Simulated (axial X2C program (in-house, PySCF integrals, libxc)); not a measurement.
# HsSi⁺: EOM-IP-CCSD levels

Wanted for HsSi⁺: EOM-IP-CCSD levels, at the two-component level.

Computed with an in-house X2C program for linear molecules on PySCF integrals. Level: two-component X2C with atomic mean-field terms, Hs dyall-cv3z, Si dyall-v3z.

All values are calculated.

## Step 1: Set-up

Contents of task.json:

```json
{"zs": [108, 14], "q": 1, "bas": ["dyall-cv3z", "dyall-v3z"], "r0": 2.5, "eom": "ip", "rq": 0, "thr": -2.0, "nmax": 95, "grid": [1, 0.96, 1.045, 0.92, 1.09, 1.15]}
```

Keys: zs atomic numbers; q charge; bas basis sets; r0 starting distance in Å; eom kind of EOM run; thr threshold in hartree for freezing inner shells (an s shell follows its p shell); nmax most natural virtual spinors; grid distances as factors.

Started as:

```console
python soeom.py task.json out
```

Nuclei are Gaussian, cores are contracted, and the Gaunt term is on.

## Step 2: EOM-IP-CCSD at 2.171 Å

Reference: the closed shell HsSi; 12 electrons correlated, 94 virtual spinors; roots sought by Ω: 1/2: 4, 3/2: 3, 5/2: 1.

Output:

```text
two-component X2C + atomic mean field  HF
basis functions 267  fitting functions 1240  grid points 5080
iter        total energy     max residual
   1     -43052.242533386     3.24e+00
   2     -43052.294497539     2.23e-02
   3     -43052.295963731     6.71e-02
   4     -43052.296374725     3.25e-02
   5     -43052.296641436     4.93e-03
   6     -43052.296786681     2.08e-02
   7     -43052.296919640     1.45e-02
   8     -43052.297006829     5.40e-04
   9     -43052.297024434     2.72e-03
  10     -43052.297033078     1.58e-03
  11     -43052.297034928     2.06e-04
  12     -43052.297035519     3.35e-04
  13     -43052.297035689     2.37e-04
  14     -43052.297035770     3.41e-05
  15     -43052.297035811     9.25e-05
  16     -43052.297035823     5.68e-05
  17     -43052.297035825     9.26e-06
  18     -43052.297035826     4.68e-06
  19     -43052.297035826     4.16e-06
  20     -43052.297035826     1.00e-06
converged
one-electron -58702.37465045  Coulomb 16011.35766508  exact exchange -675.21173524  xc functional 0.00000000  nuclear repulsion 368.54718697  atomic mean-field constant -54.61550218
correlated 12  virtual 302  natural virtual 94  E(MP2) -0.399312680  MP2 remainder -0.021886867
iter   CCSD correlation   residual
   1     -0.336789648   2.85e-01
   2     -0.357470836   1.35e-01
   3     -0.363674397   5.14e-02
   4     -0.364345305   2.21e-02
   5     -0.364848296   1.23e-02
   6     -0.364929694   5.77e-03
   7     -0.364950999   2.83e-03
   8     -0.365001650   1.31e-03
   9     -0.364986725   6.57e-04
  10     -0.365000000   2.98e-04
  11     -0.364992890   1.57e-04
  12     -0.364993174   8.41e-05
  13     -0.364993138   4.68e-05
  14     -0.364993170   2.58e-05
  15     -0.364993257   1.34e-05
  16     -0.364993334   7.44e-06
  17     -0.364993226   4.17e-06
  18     -0.364993241   2.49e-06
(T) -0.028014325  T1 0.0496  D1 0.0857  max T2 0.078
EOM-IP-CCSD roots
2*Omega      energy/Eh   energy/eV  one-particle weight
    1       0.31467964      8.5629      0.920
    1       0.35497556      9.6594      0.931
    1       0.36743427      9.9984      0.904
    1       0.47455117     12.9132      0.017
    3       0.31552482      8.5859      0.941
    3       0.36004118      9.7972      0.920
    3       0.43344527     11.7946      0.001
    5       0.44977355     12.2390      0.000
```

T1 in the output is the amplitude norm over the root of the electron number; divide by √2 for the Lee–Taylor value.

```csv
Ω,vertical IE (eV),above lowest (cm⁻¹),spinor,weight
1/2,8.563,0,"49% Hs dσ, 16% Hs dπ, 15% Hs sσ",0.92
3/2,8.586,190,"42% Hs dπ, 27% Hs dδ, 24% Si pπ",0.94
1/2,9.659,8840,"42% Si pσ, 32% Hs sσ, 11% Si sσ",0.93
3/2,9.797,9960,"70% Hs dδ, 23% Hs dπ",0.92
1/2,9.998,11580,"63% Hs dπ, 13% Hs dσ, 9% Si pπ",0.90
```

Wall time 15 s (1 thread of Arm Neoverse N1, shared host); peak memory 0.82 GiB.

## Step 3: EOM-IP-CCSD at 2.084 Å

```csv
Ω,vertical IE (eV),above lowest (cm⁻¹),spinor,weight
1/2,8.725,0,"52% Hs dσ, 14% Hs sσ, 13% Hs dπ",0.92
3/2,8.791,530,"39% Hs dπ, 33% Hs dδ, 20% Si pπ",0.94
1/2,9.547,6630,"43% Si pσ, 29% Hs sσ, 11% Si sσ",0.94
3/2,9.933,9740,"63% Hs dδ, 27% Hs dπ, 7% Si pπ",0.92
1/2,10.234,12170,"63% Hs dπ, 12% Si pπ, 10% Hs dσ",0.91
```

Wall time 20 s (1 thread of Arm Neoverse N1, shared host); peak memory 0.87 GiB.

## Step 4: EOM-IP-CCSD at 2.269 Å

```csv
Ω,vertical IE (eV),above lowest (cm⁻¹),spinor,weight
3/2,8.375,0,"42% Hs dπ, 29% Si pπ, 20% Hs dδ",0.94
1/2,8.399,200,"45% Hs dσ, 19% Hs dπ, 15% Hs sσ",0.92
3/2,9.685,10570,"76% Hs dδ, 19% Hs dπ",0.91
1/2,9.721,10860,"31% Hs sσ, 29% Hs dπ, 19% Si pσ",0.90
1/2,9.823,11680,"30% Si pσ, 29% Hs dπ, 12% Si sσ",0.92
```

It took 22 s on 1 thread of Arm Neoverse N1, shared host; peak memory 0.9 GiB.

## Step 5: EOM-IP-CCSD at 1.997 Å

```csv
Ω,vertical IE (eV),above lowest (cm⁻¹),spinor,weight
1/2,8.900,0,"54% Hs dσ, 12% Hs sσ, 10% Hs dπ",0.92
3/2,9.007,860,"42% Hs dδ, 34% Hs dπ, 17% Si pπ",0.94
1/2,9.419,4180,"42% Si pσ, 29% Hs sσ, 12% Hs pσ",0.94
3/2,10.108,9740,"54% Hs dδ, 33% Hs dπ, 9% Si pπ",0.93
1/2,10.515,13020,"61% Hs dπ, 14% Si pπ, 8% Hs dσ",0.91
```

Wall time 20 s (1 thread of Arm Neoverse N1, shared host); peak memory 0.9 GiB.

## Step 6: EOM-IP-CCSD at 2.366 Å

```csv
Ω,vertical IE (eV),above lowest (cm⁻¹),spinor,weight
3/2,8.191,0,"40% Hs dπ, 34% Si pπ, 16% Hs dδ",0.94
1/2,8.258,540,"40% Hs dσ, 23% Hs dπ, 15% Hs sσ",0.91
1/2,9.577,11180,"63% Hs dπ, 18% Hs dσ, 10% Hs sσ",0.88
3/2,9.608,11430,"80% Hs dδ, 16% Hs dπ",0.91
1/2,9.872,13560,"42% Si pσ, 30% Hs sσ, 13% Si sσ",0.92
```

Wall time 22 s (1 thread of Arm Neoverse N1, shared host); peak memory 0.9 GiB.

## Step 7: EOM-IP-CCSD at 2.497 Å

```csv
Ω,vertical IE (eV),above lowest (cm⁻¹),spinor,weight
3/2,7.981,0,"42% Si pπ, 37% Hs dπ, 12% Hs dδ",0.95
1/2,8.105,1000,"36% Hs dσ, 28% Hs dπ, 13% Hs sσ",0.91
1/2,9.398,11430,"64% Hs dπ, 23% Hs dσ, 7% Hs sσ",0.86
3/2,9.548,12640,"83% Hs dδ, 14% Hs dπ",0.89
1/2,9.946,15850,"39% Si pσ, 38% Hs sσ, 12% Si sσ",0.91
```

Run time: 22 s. Hardware: 1 thread of Arm Neoverse N1, shared host; peak memory 0.9 GiB.

## Step 8: Curves of the states

Energies in eV from the lowest point of the lowest state; states are followed by energy order within each Ω.

```csv
R (Å),(1)Ω=3/2,(1)Ω=1/2,(2)Ω=1/2,(2)Ω=3/2,(3)Ω=1/2
1.997,1.1535,1.0474,1.5659,2.2553,2.6615
2.084,0.4742,0.4083,1.2298,1.6157,1.9171
2.171,0.1209,0.0979,1.1944,1.3323,1.5335
2.269,0.0000,0.0245,1.3465,1.3104,1.4478
2.366,0.0804,0.1475,1.4663,1.4979,1.7619
2.497,0.3700,0.4937,1.7869,1.9370,2.3352
```

## Step 9: Summary of results

| quantity | value |
| --- | --- |
| lowest root at 2.171 Å | Ω = 1/2, 8.563 eV |
| next root led by one particle | Ω = 3/2, about 190 cm⁻¹ higher |
| T1 of the reference | 0.035 |

Removing an electron from the reference determinant of HsSi costs 8.56 eV and empties a spinor of 49% Hs dσ, 16% Hs dπ, 15% Hs sσ. Errors of 0.1 to 0.3 eV are usual at this size, and roots led by higher excitations are left out, so the list is incomplete, and low states of that kind can be missing. T1 or the largest double amplitude of the reference is raised, which lowers the reliability.
